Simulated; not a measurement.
# CsB2: a closer look at a trial structure

The task, for CsB2: compute bands, density of states and charges.

Program: an electronic-structure code. Level of theory: DFT PBE, scalar-relativistic, plane waves, PAW. These are calculated values, not measurements.

1 further run of the same task is left out (set aside as unsound or not needed).

## (1) The starting structure

It takes space group P4/mmm (No. 123, tetragonal). The conventional cell has a = 3.148 Å, b = 3.148 Å, c = 11.645 Å, α = 90.00°, β = 90.00°, γ = 90.00°. Cs (site symmetry 4mm) is surrounded by 4 Cs at 3.15 Å and 9 B at 3.29 to 3.42 Å. B (site symmetry 4/mmm) has 4 B at 3.15 Å and 8 Cs at 3.29 Å as nearest neighbours. Around B (site symmetry 4mm) lie 1 B at 1.59 Å. B (site symmetry 4/mmm) has 12 B at 2.36 to 3.15 Å and 2 Cs at 3.40 Å as nearest neighbours.

Structure file:

```
Cs B
1.0
     3.14786    0.00000    0.00000
     0.00000    3.14786    0.00000
     0.00000    0.00000   11.64491
Cs B
2 4
Direct
  0.00000 0.00000 0.20840
  0.00000 0.00000 0.79160
  0.50000 0.50000 0.00000
  0.50000 0.50000 0.56830
  0.00000 0.00000 0.50000
  0.50000 0.50000 0.43170
```

The cell was relaxed beforehand at this level, from a generated guess; it is a trial structure. At a tolerance of 0.05 Å it has space group P4/mmm (No. 123); it has 19.23 Å³/atom, an uncorrected energy of +1.97 eV/atom over the elements.

## (2) Bands, states and charges

Input file input.yaml:

```yaml
crystal:
  lattice:
    - [3.1478616222, 0.0, 0.0]
    - [0.0, 3.1478616222, 0.0]
    - [0.0, 0.0, 11.6449068266]
  atoms:
    - { symbol: Cs, position: [0.0, 0.0, 0.2084021265] }
    - { symbol: Cs, position: [0.0, 0.0, 0.7915978735] }
    - { symbol: B, position: [0.5, 0.5, 0.0] }
    - { symbol: B, position: [0.5, 0.5, 0.5683017209] }
    - { symbol: B, position: [0.0, 0.0, 0.5] }
    - { symbol: B, position: [0.5, 0.5, 0.4316982791] }
basis:
  ecutwfc: 420
kpoints:
  mp_grid: { grid: [12, 12, 4] }
  band_path:
    path:
      - [[0.0, 0.0, 0.0], [0.0, 0.5, 0.0], [0.5, 0.5, 0.0], [0.0, 0.0, 0.0], [0.0, 0.0, 0.5], [0.0, 0.5, 0.5], [0.5, 0.5, 0.5], [0.0, 0.0, 0.5]]
      - [[0.0, 0.5, 0.0], [0.0, 0.5, 0.5]]
      - [[0.5, 0.5, 0.0], [0.5, 0.5, 0.5]]
    npoints: 14
hamiltonian:
  xc: pbe
scf:
  occupations: { method: gaussian, width: 0.1 }
  n_extra_bands: 15
output:
  forces: true
  stress: true
  eigenvalues: true
  populations: true
  dos: { projected: true, de: 0.02, nscf_kmesh: { grid: [15, 15, 5] } }
  bader: true
  write_density: true
  write_potential: true
  elf: true
  volumetric_format: npy
```

On the command line:

```sh
> dft run input.yaml --threads 1 --pin off --max-ram 2048MiB --backend cpu --events-out ev --progress --plain --runs-dir out
```

The program printed:

```text
Warning: RAYON_NUM_THREADS=1 ignored (pool sized by the plan → 1); use --threads N
scf.n_extra_bands = 15 over 15 filled bands (N_el = 30.0): the run solves 30 bands
Engine: dft, aarch64-unknown-linux-gnu
Pseudopotentials: kind: paw
Pseudopotential: Cs, paw, valence charge 9, recommended cutoff 420 eV (normal), Cs.paw
Pseudopotential: B, paw, valence charge 3, recommended cutoff 420 eV (normal), B.paw
Functional definition: PBE
  parameter kappa = 0.804
  parameter beta = 0.06672455060314922
  exchange = pbe_x(kappa = kappa, mu = beta*pi^2/3)
  correlation = pbe_c(beta = beta)
Crystal: 6 atoms, lattice volume = 115.390 Å³
Basis set: ecut = 420 eV, 2287 PW (Γ), exchange–correlation on 48×48×160 points (8 copies of the dense FFT grid, shifted against one another)
Bands: 30, of which v1, the nominal top of the filled ones, is band 15 counted from 1 (14 counted from 0)
Symmetry: 16 space group operations
Space group: P4/mmm (ITA 123), of the structure as read, at distance tolerance 4.9e-5 Å
k-points: 84 of 576
Non-local potential: Cs, projectors of the file, l = 0: 3, l = 1: 2, l = 2: 2, l = 3: 2
Non-local potential: B, projectors of the file, l = 0: 2, l = 1: 2, l = 2: 1
PAW form: soft (Blöchl's): semilocal exchange-correlation on the pseudo side does not see the compensation charge
PAW one-centre angular grid: Cs, 194 points (default); XC on 64 Gauss nodes
PAW one-centre angular grid: B, 110 points (default); XC on 64 Gauss nodes
Initial density: superposition of atomic densities (neutral atoms: chi_scale 0, normalization atom), corrected by the library's trained network
Initial wavefunctions: pseudopotential atomic-orbital guess
Functional: x = pbe(κ = 0.804, μ = 0.2195149727645171), c = pbe(β = 0.06672455060314922)
SCF iter   1: F=—  HF=-11953.598921 eV  |F-HF|=—  |Δ(HF+E_count)|=         —  Δρ=1.81e-2  dr2=5.61e0  ethr=1.77e-3  ⟨swp⟩=8.3  Hψ=14323  notcnv=0  defer=179
preconditioner: auto → Kerker (q_TF=auto, 2.180 Å⁻¹)  [metal: Δε(μ)=0.024 eV  Ē_g=10.972 eV  σ=0.100 eV  W_gap=0.13  n_scr=20 (ndim 8)  ℏωp=17.6 eV  f_vac=0.000  D(μ)=2.82/eV (n_scr^D=18)]
SCF iter   2: F=—  HF=-11953.427868 eV  |F-HF|=—  |Δ(HF+E_count)|=   1.71e-1  Δρ=7.53e-3  dr2=9.79e-1  ethr=1.77e-3  ⟨swp⟩=1.4  Hψ=3273  notcnv=0  defer=314
SCF iter   3: F=—  HF=-11953.391666 eV  |F-HF|=—  |Δ(HF+E_count)|=   3.62e-2  Δρ=2.36e-3  dr2=3.68e-2  ethr=1.77e-3  ⟨swp⟩=1.0  Hψ=1870  notcnv=0  defer=314
SCF iter   4: F=—  HF=-11953.390796 eV  |F-HF|=—  |Δ(HF+E_count)|=   8.70e-4  Δρ=1.18e-3  dr2=1.83e-2  ethr=1.23e-4  ⟨swp⟩=1.1  Hψ=3211  notcnv=0  defer=567
SCF iter   5: F=—  HF=-11953.390009 eV  |F-HF|=—  |Δ(HF+E_count)|=   7.87e-4  Δρ=4.28e-4  dr2=2.54e-3  ethr=6.09e-5  ⟨swp⟩=1.0  Hψ=1889  notcnv=0  defer=567
SCF iter   6: F=—  HF=-11953.389856 eV  |F-HF|=—  |Δ(HF+E_count)|=   1.53e-4  Δρ=8.42e-5  dr2=6.17e-5  ethr=8.46e-6  ⟨swp⟩=1.0  Hψ=1889  notcnv=0  defer=567
SCF iter   7: F=—  HF=-11953.389839 eV  |F-HF|=—  |Δ(HF+E_count)|=   1.70e-5  Δρ=2.19e-5  dr2=8.91e-7  ethr=2.06e-7  ⟨swp⟩=2.7  Hψ=2898  notcnv=0  defer=567
SCF iter   8: F=-11953.389840 eV  HF=-11953.389840 eV  |F-HF|=2.35e-9  |Δ(HF+E_count)|=   6.37e-8  Δρ=3.91e-6  dr2=2.59e-8  ethr=3.33e-10  ⟨swp⟩=15.3  Hψ=19592  notcnv=0
SCF 1 converged in 8 iterations: F = -11953.389840 eV  dr2 = 2.59e-8
NSCF: frozen V_eff on 129 k-points
NSCF: frozen V_eff on 108 k-points
SCF converged after 8 iterations
Free energy (F): -11953.389840 eV
Harris-Foulkes:  -11953.389840 eV  (|F-HF|=2.35e-9)
Internal energy: -11953.371721 eV  (E = F + TS)
E sigma→0 (E₀):  -11953.380780 eV
Entropy (-TS):   -0.018119 eV (-3.020 meV/atom)
Fermi energy:    7.586869 eV
--- Per-component energies (eV) ---
  E_band       = -19.315265
  E_kinetic    = 448.624521
  E_local      = -414.064734  (includes V_loc(G=0)·N_el)
  E_nonlocal   = 115.032904
  E_hartree    = 138.231800
  E_xc         = -468.208735
  E_vxc        = -394.191984  (∫ρ·V_xc dr)
  E_paw        = -10446.927687  (= ΣΔE_a)
  E_vpaw       = -51.178088  (= ΣTr[D̂ρ^β])
  E_aug_tail   = -0.000010  (compensation charges beyond the density's cutoff)
  E_ewald      = -1326.059779
  E_smearing   = -0.018119  (= −TS)
  E_closure    = 0.000000  (closes the sum)
  Σ components = -11953.389840   (vs F -11953.389840, Δ=0.00e0)
--- Forces (eV/Å), atoms counted from 1 ---
  atom   1  Cs     0.00000000     0.00000000     0.00010902
  atom   2  Cs     0.00000000     0.00000000    -0.00010902
  atom   3  B      0.00000000    -0.00000000     0.00000000
  atom   4  B      0.00000000     0.00000000    -0.00727354
  atom   5  B     -0.00000000     0.00000000     0.00000000
  atom   6  B      0.00000000     0.00000000     0.00727354
  max |Σ_I F_I| component: 1.97e-31 eV/Å
--- Stress (GPa, compression-positive) ---
       -0.008994       0.000000       0.000000
        0.000000      -0.008994       0.000000
        0.000000       0.000000      -0.027607
  P = ⅓ Tr σ = -0.0152 GPa (-0.152 kbar)
--- Band table (eV; the first three rows and the last of 84) ---
  k-point 0: bands = ["-15.3392", "-15.3291", "-3.7891", "-2.3261", "-2.2300", "0.5702", "0.5702", "0.5867", "0.5867", "1.9996", "3.1200", "6.7915", "6.9692", "6.9692", "7.7494", "8.4947", "10.1376", "10.2167", "10.4541", "10.5280", "10.7760", "10.7760", "12.5061", "13.4258", "13.4258", "15.7961", "15.8457", "15.8457", "16.3652", "16.6048"]
  k-point 1: bands = ["-15.3390", "-15.3293", "-3.7704", "-2.5731", "-1.9655", "0.5709", "0.5709", "0.5861", "0.5861", "1.7809", "3.3963", "6.5274", "6.9696", "6.9696", "7.8577", "8.6362", "10.0751", "10.1409", "10.2131", "10.7709", "10.7709", "10.9369", "12.3478", "13.4491", "13.4491", "15.8269", "15.8269", "15.8595", "15.9892", "16.9194"]
  k-point 2: bands = ["-15.3389", "-15.3294", "-3.7502", "-2.6939", "-1.8270", "0.5715", "0.5715", "0.5854", "0.5854", "1.6096", "3.6370", "6.2940", "6.9699", "6.9699", "7.9160", "8.8068", "9.8639", "10.1446", "10.2091", "10.7658", "10.7658", "11.1920", "12.1549", "13.4728", "13.4728", "15.8064", "15.8064", "15.8139", "15.9441", "16.6777"]
  k-point 83: bands = ["-13.6079", "-13.6033", "-3.1783", "-3.1783", "-3.1533", "-3.1533", "-0.3847", "-0.3143", "0.7598", "3.1550", "3.1550", "3.7202", "3.9749", "6.2154", "6.2207", "6.8923", "6.8923", "8.4120", "9.1227", "9.4265", "9.5417", "9.5417", "11.3707", "11.3707", "11.7612", "13.6332", "14.5023", "14.5023", "16.2727", "16.2727"]
--- Löwdin populations: 6 sites ---
  site symbol       q [e]
     0     Cs      8.0735
     1     Cs      8.0735
     2      B      3.6541
     3      B      3.3394
     4      B      3.0064
     5      B      3.3394
  spilling = 0.017123 (of n_electrons = 30.000000)
--- Bader charges: 6 sites ---
  site symbol  charge [e]  shift [e]
     0     Cs      0.5415     0.0000
     1     Cs      0.5415     0.0000
     2      B     -0.4813     0.0000
     3      B     -0.3090     0.0000
     4      B      0.0164     0.0000
     5      B     -0.3090     0.0000
  estimated error of the sums over rays = 3.4e-4 e
```

Wall time 71 s (1 thread of Arm Neoverse V1, shared host); peak memory 0.55 GiB.

Site by site:

| atom | Löwdin electrons | Bader charge (e) | Bader volume (Å³) |
| --- | --- | --- | --- |
| Cs1 | 8.07 | +0.54 | 26.7 |
| Cs2 | 8.07 | +0.54 | 26.7 |
| B3 | 3.65 | -0.48 | 21.3 |
| B4 | 3.34 | -0.31 | 14.1 |
| B5 | 3.01 | +0.02 | 12.4 |
| B6 | 3.34 | -0.31 | 14.1 |

The Löwdin counts miss 0.51 of the 30 electrons, which the atomic orbitals do not span, so they are no charges.

bands.tsv at the labelled points (eV, zero at the Fermi level; the bands nearest the Fermi level):

| point | band 12 | band 13 | band 14 | band 15 | band 16 | band 17 | band 18 | band 19 |
| --- | --- | --- | --- | --- | --- | --- | --- | --- |
| Γ | -0.80 | -0.62 | -0.62 | 0.16 | 0.91 | 2.55 | 2.63 | 2.87 |
| X | -2.73 | -1.15 | -1.02 | -0.42 | 0.10 | 1.97 | 3.25 | 3.74 |
| M | -3.86 | -3.62 | -1.80 | -0.63 | -0.63 | -0.37 | -0.18 | 1.58 |
| Γ | -0.80 | -0.62 | -0.62 | 0.16 | 0.91 | 2.55 | 2.63 | 2.87 |
| Z | -1.29 | -0.62 | -0.62 | 0.33 | 1.22 | 2.28 | 2.56 | 2.62 |
| R | -2.48 | -1.64 | -1.11 | -0.47 | 0.69 | 1.97 | 3.25 | 3.73 |
| A | -3.87 | -3.61 | -1.37 | -1.37 | -0.69 | -0.69 | 0.82 | 1.54 |
| Z | -1.29 | -0.62 | -0.62 | 0.33 | 1.22 | 2.28 | 2.56 | 2.62 |
| X | -2.73 | -1.15 | -1.02 | -0.42 | 0.10 | 1.97 | 3.25 | 3.74 |
| R | -2.48 | -1.64 | -1.11 | -0.47 | 0.69 | 1.97 | 3.25 | 3.73 |
| M | -3.86 | -3.62 | -1.80 | -0.63 | -0.63 | -0.37 | -0.18 | 1.58 |
| A | -3.87 | -3.61 | -1.37 | -1.37 | -0.69 | -0.69 | 0.82 | 1.54 |

Counts of states by energy window (eV from the Fermi level), total and by projection:

```csv
from,to,total,Cs 5p,B 2s,B 2p
-8,-7,1.94,1.62,0.16,0.12
-7,-6,1.35,0.95,0.17,0.22
-6,-5,1.33,0.13,0.70,0.39
-5,-4,1.93,0.12,1.22,0.50
-4,-3,1.42,0.08,0.48,0.81
-3,-2,1.37,0.03,0.47,0.83
-2,-1,1.27,0.01,0.22,0.96
-1,0,4.26,0.10,0.37,3.39
0,1,3.56,0.12,0.30,2.88
1,2,1.74,0.02,0.24,1.31
2,3,2.19,0.01,0.23,1.36
3,4,3.18,0.01,0.28,1.48
4,5,3.44,0.02,0.24,0.96
5,6,4.30,0.02,0.27,1.36
```

Below -8 eV lie 15 or so more states.

Density in a lattice plane of the grid's cell (edges 3.15 and 11.64 Å, at 0.000 of the third edge), which holds Cs and B.

Values in e/Å³, 12 rows by 6 columns:
```
0.15 0.11 0.07 0.07 0.07 0.11
0.84 1.10 0.48 0.14 0.48 1.10
0.86 1.10 0.47 0.14 0.47 1.10
0.16 0.12 0.07 0.05 0.07 0.12
0.24 0.19 0.12 0.10 0.12 0.19
0.28 0.51 0.23 0.12 0.23 0.51
0.24 0.19 0.12 0.10 0.12 0.19
0.16 0.12 0.07 0.05 0.07 0.12
0.86 1.10 0.47 0.14 0.47 1.10
0.84 1.10 0.48 0.14 0.48 1.10
0.15 0.11 0.07 0.07 0.07 0.11
0.03 0.05 0.08 0.11 0.08 0.05
```
Columns run along the first of these edges and rows up along the second, over one cell in 6 and 12 even steps from the bottom left corner. Atoms in the plane (fractional): Cs at (0.00, 0.21), Cs at (0.00, 0.79), B at (0.00, 0.50).

ELF in the same plane.

Ten even steps from ' ' (0.01) to '@' (0.87):
```
    ..::..  
##++..  ..++
@@@@##  ##@@
  **@@..@@**
++@@%%  %%@@
@@%%::  ::%%
            
++==::..::==
**%%--..--%%
  ++==  ==++
**%%--..--%%
++==::..::==
            
@@%%::  ::%%
++@@%%  %%@@
  **@@..@@**
@@@@##  ##@@
##++..  ..++
    ..::..  
  ..--==--..
```
Columns run along the first of these edges and rows up along the second, over one cell in 6 and 20 even steps from the bottom left corner. Atoms in the plane (fractional): Cs at (0.00, 0.21), Cs at (0.00, 0.79), B at (0.00, 0.50).

Both are smooth fields of the valence electrons: close to the nuclei they are not physical.

Maxima of ELF outside the ion cores: 0.98 beside B, off the lines to its neighbours, 0.9 Å from B; 0.93 on the B–B line, 0.7 Å from B; 0.86 in the shell around B, 0.8 Å from B.

## (3) A further run, with the input changed

Input file input.yaml:

```yaml
crystal:
  lattice:
    - [3.1478616222, 0.0, 0.0]
    - [0.0, 3.1478616222, 0.0]
    - [0.0, 0.0, 11.6449068266]
  atoms:
    - { symbol: Cs, position: [0.0, 0.0, 0.2084021265] }
    - { symbol: Cs, position: [0.0, 0.0, 0.7915978735] }
    - { symbol: B, position: [0.5, 0.5, 0.0] }
    - { symbol: B, position: [0.5, 0.5, 0.5683017209] }
    - { symbol: B, position: [0.0, 0.0, 0.5] }
    - { symbol: B, position: [0.5, 0.5, 0.4316982791] }
basis:
  ecutwfc: 420
kpoints:
  mp_grid: { grid: [12, 12, 4] }
hamiltonian:
  xc: pbe
scf:
  occupations: { method: gaussian, width: 0.1 }
  max_iter: 1
output:
  forces: true
  eigenvalues: true
  stress: true
```

On the command line:

```sh
> dft run input.yaml --threads 1 --pin off --max-ram 2048MiB --backend cpu --events-out ev --progress --plain --runs-dir out
```

The program printed:

```text
Warning: RAYON_NUM_THREADS=1 ignored (pool sized by the plan → 1); use --threads N
[... 9 set-up lines as earlier in the session ...]
Crystal: 6 atoms, lattice volume = 115.390 Å³
Basis set: ecut = 420 eV, 2287 PW (Γ), exchange–correlation on 48×48×160 points (8 copies of the dense FFT grid, shifted against one another)
Bands: 21, of which v1, the nominal top of the filled ones, is band 15 counted from 1 (14 counted from 0)
[... 2 set-up lines as earlier in the session ...]
k-points: 84 of 576
[... 8 set-up lines as earlier in the session ...]
SCF iter   1: F=—  HF=-11953.599100 eV  |F-HF|=—  |Δ(HF+E_count)|=         —  Δρ=1.80e-2  dr2=5.56e0  ethr=1.77e-3  ⟨swp⟩=5.4  Hψ=22113  notcnv=0
preconditioner: auto → Kerker (q_TF=auto, 2.180 Å⁻¹)  [metal: Δε(μ)=0.024 eV  Ē_g=8.501 eV  σ=0.100 eV  W_gap=0.13  n_scr=20 (ndim 8)  ℏωp=17.6 eV  f_vac=0.000  D(μ)=2.81/eV (n_scr^D=18)]
Error: did not converge after 1 iterations: dr2 = 5.56e0 (threshold 1.00e-7), under the density mixer `msr1`, which `scf.mixing.algorithm: auto` chose by the deck's other keys (type `scf.mixing.algorithm: msr1` to keep it); raise `scf.max_iter`, which need not help a stalled SCF, or adjust the mixing (`scf.mixing`) or, under a smearing, its width (`scf.occupations.width`, in either direction: another width is another result); this SCF holds its density and magnetisation to the symmetry operations that it keeps, and cannot end on a state that breaks one of them: if the state sought breaks one, re-run with `crystal.symmetry.detect: false`, without `crystal.symmetry.time_reversal: true`, on a non-collinear deck whose state breaks time reversal, with `crystal.symmetry.time_reversal: false` beside it (there exact exchange or a DFT+U term alone can polarise the run; a magnetic state wants starting moments), where the deck allows it (that run may end on another state, and need not converge either); this run sums exchange and correlation on more points than the dense box has (`basis.xc_grid`), where a deck that converges on the dense box may not converge: try another level (where the key is left out runs that use forces, runs that use the stress, dielectric runs by a finite field, finite-displacement phonons, runs of phonons.displacement_patterns under a GGA or a meta-GGA, phonons by method: dfpt, dielectric runs by the response, runs on support functions, runs on PAW files under a meta-GGA or a hybrid on one, runs at kind: all_electron or under a hybrid on a GGA, runs under a text's formulas of a gradient, and runs on PAW files that evaluate rPW86 or Becke's exchange or LYP's correlation can take a finer level, which can go by the root key accuracy; a number is taken as typed), or, where it is served, `1`, the dense box, on which forces and the stress change with where the atoms sit on the grid; a lower level also moves a field's Born charges, by the response (dielectric, § Limitations, in the input reference) or by a finite field; under a meta-GGA, try another mixer (`scf.mixing.algorithm: anderson` or `broyden`); mind that the stability of the state on which such a run converges can go unchecked at the default of `scf.lower_state_search`; see `basis.xc_grid`, Limitations — the other mixer that `auto` picks from is left to try (`scf.mixing.algorithm: broyden`); it can need more iterations, either can converge an SCF that the other leaves open, and the two can end on different states; the input reference at `scf.mixing.algorithm` says more, and from which start to try it
```

It took 6.4 s on 1 thread of Arm Neoverse V1, shared host; peak memory 0.41 GiB.

Convergence of the two runs. The quantity is the density residual dr2, in eV.

| cycle | this run | step 2 |
| --- | --- | --- |
| 1 | 5.56 | 5.61 |
| 2 | - | 0.979 |
| 3 | - | 0.0368 |
| 4 | - | 0.0183 |
| 5 | - | 0.00254 |
| 6 | - | 6.2e-5 |
| 7 | - | 8.9e-7 |
| 8 | - | 2.6e-8 |

## (4) What went wrong

After 1 cycle the loop was ended unconverged. The density residual dr2 stood at 5.56 eV (threshold 1.0e-7). Its numbers are not properties of the system.

Look at the input: scf.max_iter is 1. The run was allowed too few self-consistency cycles to reach its threshold.

What to do: delete scf.max_iter (the default then holds).

## (5) What came out

| quantity | value |
| --- | --- |
| gap | none (metal) |
| states at the Fermi level | 3.56 per eV per cell |
| Bader charges | Cs +0.54, B -0.48 to +0.02 e |

**Reading.** There is no gap at this level. Of the projected weight within 0.25 eV of the Fermi level, the largest part is B 2p (87 %). Charge transfer between the atoms is moderate (Bader charges up to 0.5 e).
